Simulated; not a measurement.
# Zn started on a Cu site and Cu started in the widest void in zincblende CuI, 65 atoms, charge 0

Wanted: geometry and frontier levels of the defect cell, compared across PBEsol and r²SCAN.

Program: an electronic-structure code, PAW, plane waves. These are calculated values, not measurements.

### 1 Starting point

65 atoms (32 Cu, 1 Zn, 32 I); a = 11.882 Å, b = 11.882 Å, c = 11.882 Å, α = 90.00°, β = 90.00°, γ = 90.00°. All atoms were shaken off their sites by about 0.02 Å along each axis; atoms next to an added one may be pushed further to make room. Defect site 1: (0.500, 0.500, 0.500). Defect site 2: (0.375, 0.375, 0.375).

Plan of the steps: (2) PBEsol relaxation at the single k point (¼, ¼, ¼), on 1 × NVIDIA H100 80GB HBM3 with 4 threads of AMD EPYC 7R13; (3) r²SCAN single point at the single k point (¼, ¼, ¼), on 1 × NVIDIA H100 80GB HBM3 with 4 threads of AMD EPYC 7R13.

### 2 PBEsol relaxation in the fixed cell

File in.yaml:

```yaml
crystal:
  lattice:
    - [11.881670, 0.000000, 0.000000]
    - [0.000000, 11.881670, 0.000000]
    - [0.000000, 0.000000, 11.881670]
  atoms:
    - { symbol: Cu, position: [0.999193, 0.999112, 0.000816] }
    - { symbol: Cu, position: [0.999961, 0.000237, 0.500123] }
    - { symbol: Cu, position: [0.997484, 0.501604, 0.000910] }
    - { symbol: Cu, position: [0.998875, 0.500713, 0.500347] }
    - { symbol: Cu, position: [0.501365, 0.002709, 0.999677] }
    - { symbol: Cu, position: [0.500781, 0.000395, 0.500168] }
    - { symbol: Cu, position: [0.503108, 0.498971, 0.000850] }
    - { symbol: Cu, position: [0.249320, 0.248902, 0.000430] }
    - { symbol: Cu, position: [0.249703, 0.248643, 0.503739] }
    - { symbol: Cu, position: [0.252538, 0.751952, 0.998737] }
    - { symbol: Cu, position: [0.249476, 0.748507, 0.499551] }
    - { symbol: Cu, position: [0.752396, 0.248436, 0.001271] }
    - { symbol: Cu, position: [0.748482, 0.250580, 0.499174] }
    - { symbol: Cu, position: [0.748606, 0.749868, 0.998836] }
    - { symbol: Cu, position: [0.752581, 0.753042, 0.499660] }
    - { symbol: Cu, position: [0.248945, 0.001201, 0.250007] }
    - { symbol: Cu, position: [0.249416, 0.998800, 0.748669] }
    - { symbol: Cu, position: [0.251534, 0.499453, 0.248972] }
    - { symbol: Cu, position: [0.251399, 0.499698, 0.750040] }
    - { symbol: Cu, position: [0.749073, 0.996590, 0.250029] }
    - { symbol: Cu, position: [0.751456, 0.001368, 0.748375] }
    - { symbol: Cu, position: [0.749204, 0.500408, 0.248094] }
    - { symbol: Cu, position: [0.747898, 0.500273, 0.751668] }
    - { symbol: Cu, position: [0.997384, 0.249304, 0.251643] }
    - { symbol: Cu, position: [0.999593, 0.250140, 0.750177] }
    - { symbol: Cu, position: [0.999191, 0.751102, 0.248220] }
    - { symbol: Cu, position: [0.999387, 0.751041, 0.746455] }
    - { symbol: Cu, position: [0.499811, 0.251224, 0.250180] }
    - { symbol: Cu, position: [0.498915, 0.252095, 0.748957] }
    - { symbol: Cu, position: [0.500583, 0.746164, 0.249389] }
    - { symbol: Cu, position: [0.501104, 0.752336, 0.752035] }
    - { symbol: Cu, position: [0.375112, 0.374748, 0.375144] }
    - { symbol: Zn, position: [0.499224, 0.501476, 0.500402] }
    - { symbol: I, position: [0.128546, 0.121921, 0.125823] }
    - { symbol: I, position: [0.126166, 0.126842, 0.626727] }
    - { symbol: I, position: [0.125086, 0.623192, 0.125423] }
    - { symbol: I, position: [0.123371, 0.627185, 0.626252] }
    - { symbol: I, position: [0.628037, 0.121740, 0.124267] }
    - { symbol: I, position: [0.626554, 0.124924, 0.625721] }
    - { symbol: I, position: [0.628421, 0.624486, 0.125851] }
    - { symbol: I, position: [0.624121, 0.627915, 0.623362] }
    - { symbol: I, position: [0.372422, 0.376893, 0.128301] }
    - { symbol: I, position: [0.373154, 0.372151, 0.626215] }
    - { symbol: I, position: [0.375564, 0.875753, 0.125164] }
    - { symbol: I, position: [0.373319, 0.875793, 0.623508] }
    - { symbol: I, position: [0.872576, 0.375395, 0.125182] }
    - { symbol: I, position: [0.876352, 0.372862, 0.625455] }
    - { symbol: I, position: [0.874547, 0.875549, 0.124741] }
    - { symbol: I, position: [0.874759, 0.876244, 0.626105] }
    - { symbol: I, position: [0.372637, 0.121496, 0.375844] }
    - { symbol: I, position: [0.374245, 0.124145, 0.873143] }
    - { symbol: I, position: [0.373823, 0.624275, 0.373745] }
    - { symbol: I, position: [0.374290, 0.627440, 0.875428] }
    - { symbol: I, position: [0.874810, 0.124090, 0.373790] }
    - { symbol: I, position: [0.878562, 0.124528, 0.873656] }
    - { symbol: I, position: [0.876690, 0.626467, 0.375014] }
    - { symbol: I, position: [0.875983, 0.626253, 0.876057] }
    - { symbol: I, position: [0.125073, 0.372330, 0.373439] }
    - { symbol: I, position: [0.128884, 0.375637, 0.874878] }
    - { symbol: I, position: [0.121942, 0.876316, 0.377254] }
    - { symbol: I, position: [0.126042, 0.873830, 0.875400] }
    - { symbol: I, position: [0.630037, 0.374172, 0.373013] }
    - { symbol: I, position: [0.627806, 0.375296, 0.875151] }
    - { symbol: I, position: [0.626232, 0.875160, 0.376928] }
    - { symbol: I, position: [0.624835, 0.873908, 0.873737] }
  symmetry: { detect: false }
kpoints:
  mp_grid: { grid: [1, 1, 1], shift: [0.25, 0.25, 0.25] }
hamiltonian:
  xc: pbesol
scf:
  occupations: { method: fermi_dirac, width: 0.01 }
relax:
  f_tol: 0.03
  max_steps: 80
  escape_saddle: false
  adjacent_minimum: "off"
output:
  forces: true
  eigenvalues: true
  populations: true
```

Command:

```sh
dft run in.yaml --threads 4 --pin off --max-ram 42750MiB --runs-dir r --events-out ev --progress --plain --backend cuda --devices 0, --max-vram 37GiB
```

What it wrote:

```text
Pseudopotentials: kind: paw
Functional definition: PBEsol
  exchange = pbesol_x
  correlation = pbesol_c
Crystal: 65 atoms, lattice volume = 1677.384 Å³
Basis set: ecut = 420 eV, 32795 PW (Γ), exchange–correlation on 160×160×160 points (8 copies of the dense FFT grid, shifted against one another)
Bands: 699, of which v1, the nominal top of the filled ones, is band 582 counted from 1 (581 counted from 0)
Symmetry: 1 space group operations
k-points: 1
Non-local potential: Cu, projectors of the file, l = 0: 3, l = 1: 2, l = 2: 3, l = 3: 1
Non-local potential: Zn, projectors of the file, l = 0: 2, l = 1: 2, l = 2: 3, l = 3: 1
Non-local potential: I, projectors of the file, l = 0: 2, l = 1: 2, l = 2: 2, l = 3: 2
PAW form: soft (Blöchl's): semilocal exchange-correlation on the pseudo side does not see the compensation charge
PAW frozen core: Cu, regenerated for the run's functional, and the local potential with it (the file was generated under x = pbe(κ = 0.804, μ = 0.2195149727645171), c = pbe(β = 0.06672455060314922))
PAW frozen core: Zn, regenerated for the run's functional, and the local potential with it (the file was generated under x = pbe(κ = 0.804, μ = 0.2195149727645171), c = pbe(β = 0.06672455060314922))
PAW frozen core: I, regenerated for the run's functional, and the local potential with it (the file was generated under x = pbe(κ = 0.804, μ = 0.2195149727645171), c = pbe(β = 0.06672455060314922))
PAW one-centre angular grid: Cu, 590 points (default); XC on 64 Gauss nodes
PAW one-centre angular grid: Zn, 590 points (default); XC on 64 Gauss nodes
PAW one-centre angular grid: I, 590 points (default); XC on 64 Gauss nodes
Initial density: superposition of atomic densities (neutral atoms: chi_scale 0, normalization atom), corrected by the library's trained network
Initial wavefunctions: pseudopotential atomic-orbital guess
Functional: x = pbesol(κ = 0.804, μ = 0.12345679012345678), c = pbesol(β = 0.046)
SCF iter   1: F=—  HF=-451958.771610 eV  |F-HF|=—  |Δ(HF+E_count)|=         —  Δρ=1.04e-2  dr2=2.07e0  ethr=1.77e-3  ⟨swp⟩=6.0  Hψ=2653  notcnv=0  defer=40
preconditioner: auto → Resta (q_TF=auto, 2.567 Å⁻¹)  ε∞=7.1  [insulator: Δε(μ)=0.572 eV  Ē_g=8.900 eV  σ=0.010 eV  W_gap=1.00  n_scr=460 (ndim 8)  ℏωp=22.0 eV  f_vac=0.155  D(μ)=0.00/eV (n_scr^D=0)  ε∞_Penn≈7.1]
SCF iter   2: F=—  HF=-451958.567718 eV  |F-HF|=—  |Δ(HF+E_count)|=   2.04e-1  Δρ=7.74e-3  dr2=7.57e-1  ethr=1.78e-4  ⟨swp⟩=2.0  Hψ=1071  notcnv=0  defer=112
SCF iter   3: F=—  HF=-451958.389463 eV  |F-HF|=—  |Δ(HF+E_count)|=   1.78e-1  Δρ=2.80e-3  dr2=2.17e-1  ethr=6.51e-5  ⟨swp⟩=2.0  Hψ=826  notcnv=0  defer=112
SCF iter   4: F=—  HF=-451958.358872 eV  |F-HF|=—  |Δ(HF+E_count)|=   3.06e-2  Δρ=1.03e-3  dr2=2.25e-2  ethr=1.87e-5  ⟨swp⟩=6.0  Hψ=864  notcnv=0  defer=112
SCF iter   5: F=—  HF=-451958.349194 eV  |F-HF|=—  |Δ(HF+E_count)|=   9.68e-3  Δρ=1.62e-3  dr2=3.10e-2  ethr=1.93e-6  ⟨swp⟩=4.0  Hψ=1400  notcnv=0  defer=109
SCF iter   6: F=—  HF=-451958.349960 eV  |F-HF|=—  |Δ(HF+E_count)|=   7.66e-4  Δρ=2.19e-4  dr2=1.36e-3  ethr=1.93e-6  ⟨swp⟩=4.0  Hψ=1182  notcnv=0  defer=109
SCF iter   7: F=—  HF=-451958.352461 eV  |F-HF|=—  |Δ(HF+E_count)|=   2.50e-3  Δρ=1.81e-4  dr2=4.68e-4  ethr=1.17e-7  ⟨swp⟩=2.0  Hψ=1141  notcnv=0  defer=109
SCF iter   8: F=—  HF=-451958.352495 eV  |F-HF|=—  |Δ(HF+E_count)|=   3.45e-5  Δρ=1.26e-4  dr2=2.97e-4  ethr=4.02e-8  ⟨swp⟩=3.0  Hψ=1174  notcnv=0  defer=109
SCF iter   9: F=—  HF=-451958.352468 eV  |F-HF|=—  |Δ(HF+E_count)|=   2.75e-5  Δρ=6.54e-5  dr2=6.11e-5  ethr=2.55e-8  ⟨swp⟩=2.0  Hψ=1172  notcnv=0  defer=109
SCF iter  10: F=—  HF=-451958.352475 eV  |F-HF|=—  |Δ(HF+E_count)|=   7.46e-6  Δρ=4.47e-5  dr2=2.74e-5  ethr=1.93e-9  ⟨swp⟩=14.0  Hψ=4195  notcnv=0
SCF iter  11: F=-451958.352474 eV  HF=-451958.352474 eV  |F-HF|=5.69e-7  |Δ(HF+E_count)|=   8.97e-7  Δρ=1.40e-5  dr2=3.38e-6  ethr=1.93e-9  ⟨swp⟩=5.0  Hψ=2571  notcnv=0
SCF 1 converged in 11 iterations: F = -451958.352474 eV  dr2 = 3.38e-6
relax step   1: F+E_penalty+E_count = -451958.35247385 eV  Δ(F+E_penalty+E_count) = +0.000e0 eV  max|allowed force component| = 1.558e0 eV/Å  Δτ_max = 0.0000 Å  (11 SCF iters, dr2 threshold 2.25e-5 eV, accepted)
[... from here on, the SCF cycles and remarks between the steps are left out ...]
relax step   2: F+E_penalty+E_count = -451959.25631894 eV  Δ(F+E_penalty+E_count) = -9.038e-1 eV  max|allowed force component| = 6.421e-1 eV/Å  Δτ_max = 0.1948 Å  (8 SCF iters, dr2 threshold 1.00e-4 eV, accepted)
relax step   3: F+E_penalty+E_count = -451959.70500821 eV  Δ(F+E_penalty+E_count) = -4.487e-1 eV  max|allowed force component| = 1.645e-1 eV/Å  Δτ_max = 0.1949 Å  (10 SCF iters, dr2 threshold 2.58e-5 eV, accepted)
relax step   4: F+E_penalty+E_count = -451959.85915852 eV  Δ(F+E_penalty+E_count) = -1.542e-1 eV  max|allowed force component| = 2.607e-1 eV/Å  Δτ_max = 0.1983 Å  (11 SCF iters, dr2 threshold 1.78e-6 eV, accepted)
relax step   5: F+E_penalty+E_count = -451959.94214824 eV  Δ(F+E_penalty+E_count) = -8.299e-2 eV  max|allowed force component| = 1.133e-1 eV/Å  Δτ_max = 0.2000 Å  (10 SCF iters, dr2 threshold 4.46e-6 eV, accepted)
relax step   6: F+E_penalty+E_count = -451959.99309619 eV  Δ(F+E_penalty+E_count) = -5.095e-2 eV  max|allowed force component| = 6.233e-2 eV/Å  Δτ_max = 0.1960 Å  (11 SCF iters, dr2 threshold 2.43e-6 eV, accepted)
relax step   7: F+E_penalty+E_count = -451960.02025346 eV  Δ(F+E_penalty+E_count) = -2.716e-2 eV  max|allowed force component| = 5.877e-2 eV/Å  Δτ_max = 0.1972 Å  (13 SCF iters, accepted)
relax step   8: F+E_penalty+E_count = -451960.05008266 eV  Δ(F+E_penalty+E_count) = -2.983e-2 eV  max|allowed force component| = 7.420e-2 eV/Å  Δτ_max = 0.1890 Å  (11 SCF iters, dr2 threshold 1.05e-6 eV, accepted)
relax step   9: F+E_penalty+E_count = -451960.08892472 eV  Δ(F+E_penalty+E_count) = -3.884e-2 eV  max|allowed force component| = 7.142e-2 eV/Å  Δτ_max = 0.1951 Å  (11 SCF iters, dr2 threshold 4.90e-6 eV, accepted)
relax step  10: F+E_penalty+E_count = -451960.12512617 eV  Δ(F+E_penalty+E_count) = -3.620e-2 eV  max|allowed force component| = 7.013e-2 eV/Å  Δτ_max = 0.1957 Å  (11 SCF iters, dr2 threshold 4.73e-6 eV, accepted)
relax step  11: F+E_penalty+E_count = -451960.15398943 eV  Δ(F+E_penalty+E_count) = -2.886e-2 eV  max|allowed force component| = 8.261e-2 eV/Å  Δτ_max = 0.1994 Å  (11 SCF iters, dr2 threshold 4.56e-6 eV, accepted)
relax step  12: F+E_penalty+E_count = -451960.17410467 eV  Δ(F+E_penalty+E_count) = -2.012e-2 eV  max|allowed force component| = 9.213e-2 eV/Å  Δτ_max = 0.1841 Å  (11 SCF iters, dr2 threshold 6.58e-6 eV, accepted)
relax step  13: F+E_penalty+E_count = -451960.17721677 eV  Δ(F+E_penalty+E_count) = -3.112e-3 eV  max|allowed force component| = 5.783e-2 eV/Å  Δτ_max = 0.0472 Å  (8 SCF iters, dr2 threshold 8.49e-6 eV, accepted)
relax step  14: F+E_penalty+E_count = -451960.18038047 eV  Δ(F+E_penalty+E_count) = -3.164e-3 eV  max|allowed force component| = 2.404e-2 eV/Å  Δτ_max = 0.0217 Å  (8 SCF iters, dr2 threshold 1.32e-6 eV, accepted)
relax step  15: F+E_penalty+E_count = -451960.18038049 eV  Δ(F+E_penalty+E_count) = -2.648e-8 eV  max|allowed force component| = 2.407e-2 eV/Å  Δτ_max = 0.0000 Å  (4 SCF iters, accepted)
SCF converged after 4 iterations
Free energy (F): -451960.180380 eV
Harris-Foulkes:  -451960.180380 eV  (|F-HF|=1.16e-10)
Internal energy: -451960.180380 eV  (E = F + TS)
E sigma→0 (E₀):  -451960.180380 eV
Fermi energy:    10.034638 eV
--- Per-component energies (eV) ---
  E_band       = -26918.614022
  E_kinetic    = 15841.377083
  E_local      = -243109.908350  (includes V_loc(G=0)·N_el)
  E_nonlocal   = 10722.044238
  E_hartree    = 113109.078047
  E_xc         = -6999.560609
  E_vxc        = -7785.678871  (∫ρ·V_xc dr)
  E_paw        = -205777.030781  (= ΣΔE_a)
  E_vpaw       = -28804.614947  (= ΣTr[D̂ρ^β])
  E_aug_tail   = 0.009810  (compensation charges beyond the density's cutoff)
  E_ewald      = -135766.774190
  E_core_change = 20.584371  (= ΣΔE_core)
  E_smearing   = -0.000000  (= −TS)
  E_closure    = 0.000000  (closes the sum)
  Σ components = -451960.180380   (vs F -451960.180380, Δ=0.00e0)
--- Forces (eV/Å), atoms counted from 1 ---
  atom   1  Cu    -0.00034817    -0.00063642    -0.00033878
  atom   2  Cu     0.00000906     0.00003439     0.00011191
  atom   3  Cu    -0.00024163     0.00020106    -0.00030645
  atom   4  Cu     0.00027494    -0.00098097    -0.00121258
  atom   5  Cu     0.00011592    -0.00010411    -0.00022011
  atom   6  Cu    -0.00134486     0.00009409    -0.00134086
  atom   7  Cu    -0.00055335    -0.00055749     0.00036711
  atom   8  Cu    -0.00007259    -0.00038658     0.00346286
  atom   9  Cu    -0.00437997    -0.00477150     0.00762692
  atom  10  Cu     0.00017134     0.00039049    -0.00040132
  atom  11  Cu     0.00075533    -0.00148376    -0.00008304
  atom  12  Cu    -0.00015430    -0.00007507    -0.00009928
  atom  13  Cu    -0.00164314     0.00059173    -0.00002958
  atom  14  Cu     0.00028242     0.00029595     0.00030053
  atom  15  Cu    -0.00057124    -0.00028574     0.00016905
  atom  16  Cu    -0.00049417     0.00402078     0.00001599
  atom  17  Cu    -0.00004331    -0.00031218    -0.00031836
  atom  18  Cu    -0.00521411     0.00840195    -0.00513200
  atom  19  Cu     0.00025198     0.00009672    -0.00142296
  atom  20  Cu     0.00015645    -0.00051208     0.00026982
  atom  21  Cu     0.00042274     0.00033387     0.00019417
  atom  22  Cu    -0.00120711     0.00042920     0.00076155
  atom  23  Cu    -0.00072961     0.00054630    -0.00100239
  atom  24  Cu     0.00404831    -0.00040212    -0.00002894
  atom  25  Cu    -0.00029097     0.00010178    -0.00016312
  atom  26  Cu    -0.00026022     0.00003230     0.00016917
  atom  27  Cu     0.00024463     0.00043343     0.00018316
  atom  28  Cu     0.00853036    -0.00523384    -0.00482794
  atom  29  Cu     0.00012480     0.00020089    -0.00145592
  atom  30  Cu     0.00030587    -0.00111998     0.00064979
  atom  31  Cu     0.00025779    -0.00059644    -0.00084853
  atom  32  Cu    -0.02383612    -0.02406962    -0.02241545
  atom  33  Zn     0.02287419     0.02319537     0.02295466
  atom  34  I      0.00059432     0.00072820     0.00085130
  atom  35  I      0.00115319     0.00046921    -0.00072412
  atom  36  I      0.00029369    -0.00092972     0.00102075
  atom  37  I      0.00180344    -0.00170467    -0.00146423
  atom  38  I     -0.00074978     0.00136304     0.00011705
  atom  39  I     -0.00142666     0.00192412    -0.00148921
  atom  40  I     -0.00171334    -0.00163325     0.00170742
  atom  41  I      0.00073213     0.00048355     0.00084324
  atom  42  I      0.00138905     0.00098713    -0.00059340
  atom  43  I     -0.00265087    -0.00229430     0.00516070
  atom  44  I     -0.00025318     0.00032146    -0.00040575
  atom  45  I     -0.00137088     0.00059114     0.00057617
  atom  46  I      0.00093070    -0.00016728     0.00007606
  atom  47  I      0.00037478    -0.00146177     0.00073667
  atom  48  I     -0.00008826     0.00005015    -0.00117258
  atom  49  I      0.00041128     0.00019095     0.00000263
  atom  50  I      0.00173126    -0.00060103     0.00205945
  atom  51  I     -0.00016531     0.00023313     0.00058017
  atom  52  I     -0.00193239     0.00537680    -0.00160866
  atom  53  I     -0.00148039     0.00062125     0.00051486
  atom  54  I     -0.00002192    -0.00031267    -0.00039354
  atom  55  I     -0.00037681    -0.00100955    -0.00021846
  atom  56  I      0.00064450     0.00004506    -0.00169636
  atom  57  I      0.00031578    -0.00017984     0.00043726
  atom  58  I     -0.00092363     0.00216504     0.00158517
  atom  59  I     -0.00012026    -0.00024567     0.00015487
  atom  60  I     -0.00004595     0.00046619    -0.00017797
  atom  61  I     -0.00103457    -0.00031749     0.00008740
  atom  62  I      0.00566040    -0.00205535    -0.00214080
  atom  63  I      0.00036179    -0.00171695     0.00078187
  atom  64  I      0.00068623     0.00042413    -0.00125374
  atom  65  I     -0.00016199     0.00032077     0.00046981
  max |Σ_I F_I| component: 1.31e-5 eV/Å
--- Band table (eV) ---
  k-point 0: bands = [... 570 lower levels ..., "8.3388", "8.3540", "8.3540", "8.4295", "8.4707", "8.4707", "8.5370", "8.5460", "8.5460", "8.8695", "8.8696", "9.4425", "10.6268", "11.0764", "11.2216", "11.2219", "11.3596", "11.6442", "11.7270", "11.7271", "11.8371", "11.8372", "11.9063", "11.9479", ... 105 higher levels ...]
--- Relaxed structure (15 steps of the walk, 15 accepted, 0 SCFs on fresh bases) ---
  F+E_penalty+E_count = -451960.18038049 eV   max|allowed force component| = 2.407e-2 eV/Å
  atoms:
    - { symbol: Cu, position: [1.0039079160318245, 1.0037152387597534, 0.003745194712882043] }
    - { symbol: Cu, position: [1.003920317564637, 0.003717983152245378, 0.5046364365420143] }
[... 6 atoms left out ...]
    - { symbol: Cu, position: [0.26447640343994383, 0.26430091859910826, 0.4963900045867838] }
[... 8 atoms left out ...]
    - { symbol: Cu, position: [0.26458545663732125, 0.4963396606701587, 0.26440944703057023] }
[... 9 atoms left out ...]
    - { symbol: Cu, position: [0.4965377047649407, 0.26438758603054124, 0.2643685429590929] }
[... 3 atoms left out ...]
    - { symbol: Cu, position: [0.2940358030903793, 0.2938382638003368, 0.29385423678656525] }
    - { symbol: Zn, position: [0.4072653691314783, 0.40706247349307023, 0.40710947849685947] }
[... 8 atoms left out ...]
    - { symbol: I, position: [0.381360754675131, 0.3811727545462732, 0.1019004875886372] }
    - { symbol: I, position: [0.37861137418888574, 0.37840736513151674, 0.6427486308029968] }
[... 8 atoms left out ...]
    - { symbol: I, position: [0.37861780250454047, 0.6427663970876298, 0.37846521429084984] }
[... 9 atoms left out ...]
    - { symbol: I, position: [0.6429454692462658, 0.37841927018202215, 0.37847571618283726] }
[... 3 atoms left out; the next input holds them all, rounded ...]
--- Löwdin populations: 65 sites ---
  site symbol       q [e]
     0     Cu     18.5488
     1     Cu     18.5486
[... 6 atoms left out ...]
     8     Cu     18.5873
[... 8 atoms left out ...]
    17     Cu     18.5875
[... 9 atoms left out ...]
    27     Cu     18.5875
[... 3 atoms left out ...]
    31     Cu     18.7038
    32     Zn     11.2779
[... 8 atoms left out ...]
    41      I     17.2599
    42      I     17.3293
[... 8 atoms left out ...]
    51      I     17.3294
[... 9 atoms left out ...]
    61      I     17.3294
[... 3 atoms left out ...]
  spilling = 0.005768 (of n_electrons = 1164.000000)
```

Run time: 31 s. Hardware: 1 × NVIDIA H100 80GB HBM3 with 4 threads of AMD EPYC 7R13, shared host; peak host memory 1.8 GiB.

Recorded steps of the relaxation:

```
accepted step  energy change (eV)  largest force component (eV/Å)  SCF cycles
            1               0.000                           1.558          11
            2              -0.904                           0.642           8
            3              -1.353                           0.165          10
            4              -1.507                           0.261          11
            5              -1.590                           0.113          10
            6              -1.641                           0.062          11
            7              -1.668                           0.059          13
            8              -1.698                           0.074          11
            9              -1.736                           0.071          11
           10              -1.773                           0.070          11
           11              -1.802                           0.083          11
           12              -1.822                           0.092          11
           13              -1.825                           0.058           8
           14              -1.828                           0.024           8
           15              -1.828                           0.024           4
```

Largest shifts, less the median shift:

```
atom  shift (Å)      dx      dy      dz
Zn33      1.973  -1.129  -1.146  -1.143
Cu32      1.723  -0.999  -0.985  -1.001
 I42      0.356   0.070   0.027  -0.348
 I58      0.324  -0.309   0.080   0.057
 I50      0.267   0.067  -0.257   0.028
 Cu7      0.260   0.090   0.149  -0.193
 Cu9      0.246   0.140   0.162  -0.122
 Cu6      0.245   0.118  -0.176   0.124
```

Distances from the placed atom Zn33:

```
atom  before (Å)  after (Å)  own shift (Å)
Cu32       2.580      2.330          1.669
Cu18       4.194      2.622          0.243
Cu28       4.205      2.622          0.233
 Cu9       4.221      2.623          0.270
 I43       2.615      2.841          0.220
 I62       2.645      2.841          0.174
 I52       2.572      2.842          0.234
 I50       4.984      3.652          0.262
```

Spacing of the frontier levels at the single k point (¼, ¼, ¼): 1.18 eV (9.442 to 10.627 eV). This point lies off Γ, so the spacing can exceed the gap by much.

(Continued in part 2 of 2.)
